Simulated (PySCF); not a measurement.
# C2H6AlFO (SMILES C[CH2][Al]([OH])[F]) at HF/cc-pVDZ

Aim: the vertical ionisation energy of C2H6AlFO at HF/cc-pVDZ, from 2 runs. 

The results are computed with PySCF 2.14.0.

9 further runs of the same task are left out: 6 that didn't finish, 3 set aside as unsound or not needed.

### Step 1. The molecule

C2H6AlFO has 11 atoms, charge 0, and is taken as a singlet. As SMILES, `C[CH2][Al]([OH])[F]`. The coordinates come from a PBE0-D4/def2-TZVP relaxation. This is one conformer, not always the lowest.

Bond lengths: C1–C2 1.529 Å, C2–Al3 1.940 Å, Al3–O4 1.690 Å, Al3–F5 1.654 Å, C1–H6 1.092 Å, C1–H7 1.094 Å, C1–H8 1.092 Å, C2–H9 1.097 Å, C2–H10 1.097 Å, O4–H11 0.956 Å. Some angles: C1–C2–Al3 115.7°, C2–Al3–O4 120.8°, C2–Al3–F5 120.6°, O4–Al3–F5 118.5°, C1–C2–H9 110.5°, C1–C2–H10 110.5°, Al3–C2–H9 107.5°, Al3–C2–H10 107.5°, C2–C1–H6 111.7°, C2–C1–H7 111.6°.

### Step 2. A single-point energy at HF/cc-pVDZ

calc.py reads:

```python
from pyscf import gto

mol = gto.Mole()
mol.atom = '''
C     -0.899700     0.186700    -1.220800
C     -0.558300     0.711500     0.173900
Al     0.863800    -0.228400     1.100600
O      1.656500    -1.532400     0.375200
F      1.327600     0.231500     2.620400
H     -1.218600    -0.857700    -1.192500
H     -1.706400     0.763500    -1.682300
H     -0.038900     0.232800    -1.891600
H     -1.444200     0.690900     0.820600
H     -0.278400     1.771300     0.128400
H      2.362100    -2.026600     0.788800
'''
mol.verbose = 4
mol.basis = 'cc-pvdz'
mol.max_memory = 40
mol.build()

myscf = mol.RHF()
myscf.direct_scf_tol = 1e-08
myscf.conv_tol = 1e-08
myscf.max_cycle = 60
myscf.kernel()

etot = myscf.e_tot
print('E = %.10f Eh' % etot)
```

On the command line:

```console
OMP_NUM_THREADS=1 python calc.py
```

Output:

```text
PySCF version 2.14.0

[... 83 lines left out ...]
converged SCF energy = -495.593684694571
E = -495.5936846946 Eh
```

Wall time 11 s (1 thread of Intel Xeon Platinum 8488C (Sapphire Rapids), shared host); peak memory 0.12 GiB.

### Step 3. The doublet cation, same level

job.py reads:

```python
from pyscf import gto, scf

molecule = gto.M(
    atom='''
C     -1.700187     0.352812    -2.306978
C     -1.055034     1.344540     0.328623
Al     1.632345    -0.431613     2.079833
O      3.130331    -2.895816     0.709025
F      2.508800     0.437472     4.951838
H     -2.302820    -1.620818    -2.253498
H     -3.224629     1.442806    -3.179086
H     -0.073510     0.439928    -3.574606
H     -2.729142     1.305612     1.550709
H     -0.526100     3.347272     0.242641
H      4.463722    -3.829719     1.490616
''',
    max_memory=40,
    verbose=3,
    basis='cc-pvdz',
    spin=1,
    charge=1,
    unit='bohr',
)

mf = scf.UHF(molecule)
mf.direct_scf_tol = 1e-08
mf.conv_tol = 1e-08
mf.max_cycle = 60
mf.kernel()

etot = mf.e_tot
print('Final energy', etot)
```

On the command line:

```console
OMP_NUM_THREADS=1 python job.py
```

Output:

```text
converged SCF energy = -495.231354703525  <S^2> = 0.75778432  2S+1 = 2.0077692
Final energy -495.2313547035245
```

It took 21 s on 1 thread of Intel Xeon Platinum 8488C (Sapphire Rapids), shared host; peak memory 0.1 GiB.

### Step 4. What came out

At HF/cc-pVDZ:

| quantity | value |
| --- | --- |
| singlet C2H6AlFO: total energy | -495.59368 Eh |
| singlet C2H6AlFO: dipole moment | 0.71 D |
| singlet C2H6AlFO: HOMO energy | -11.30 eV |
| singlet C2H6AlFO: LUMO energy | 2.91 eV |
| singlet C2H6AlFO: HOMO–LUMO gap | 14.21 eV |
| doublet cation: total energy | -495.23135 Eh |
| doublet cation: HOMO energy (highest over α and β) | -18.68 eV |
| doublet cation: LUMO energy (lowest over α and β) | -8.52 eV |
| doublet cation: ⟨S²⟩ | 0.758 |
| vertical ionisation energy (to the doublet cation) | 9.860 eV |

What this shows: Removing an electron at fixed nuclei costs 9.86 eV (951 kJ/mol). −ε(HOMO) before ionisation, 11.30 eV, is 1.44 eV above this ionisation energy. Mulliken charges (singlet C2H6AlFO) run from -0.58 on O4 to +1.07 on Al3; they depend strongly on the basis.
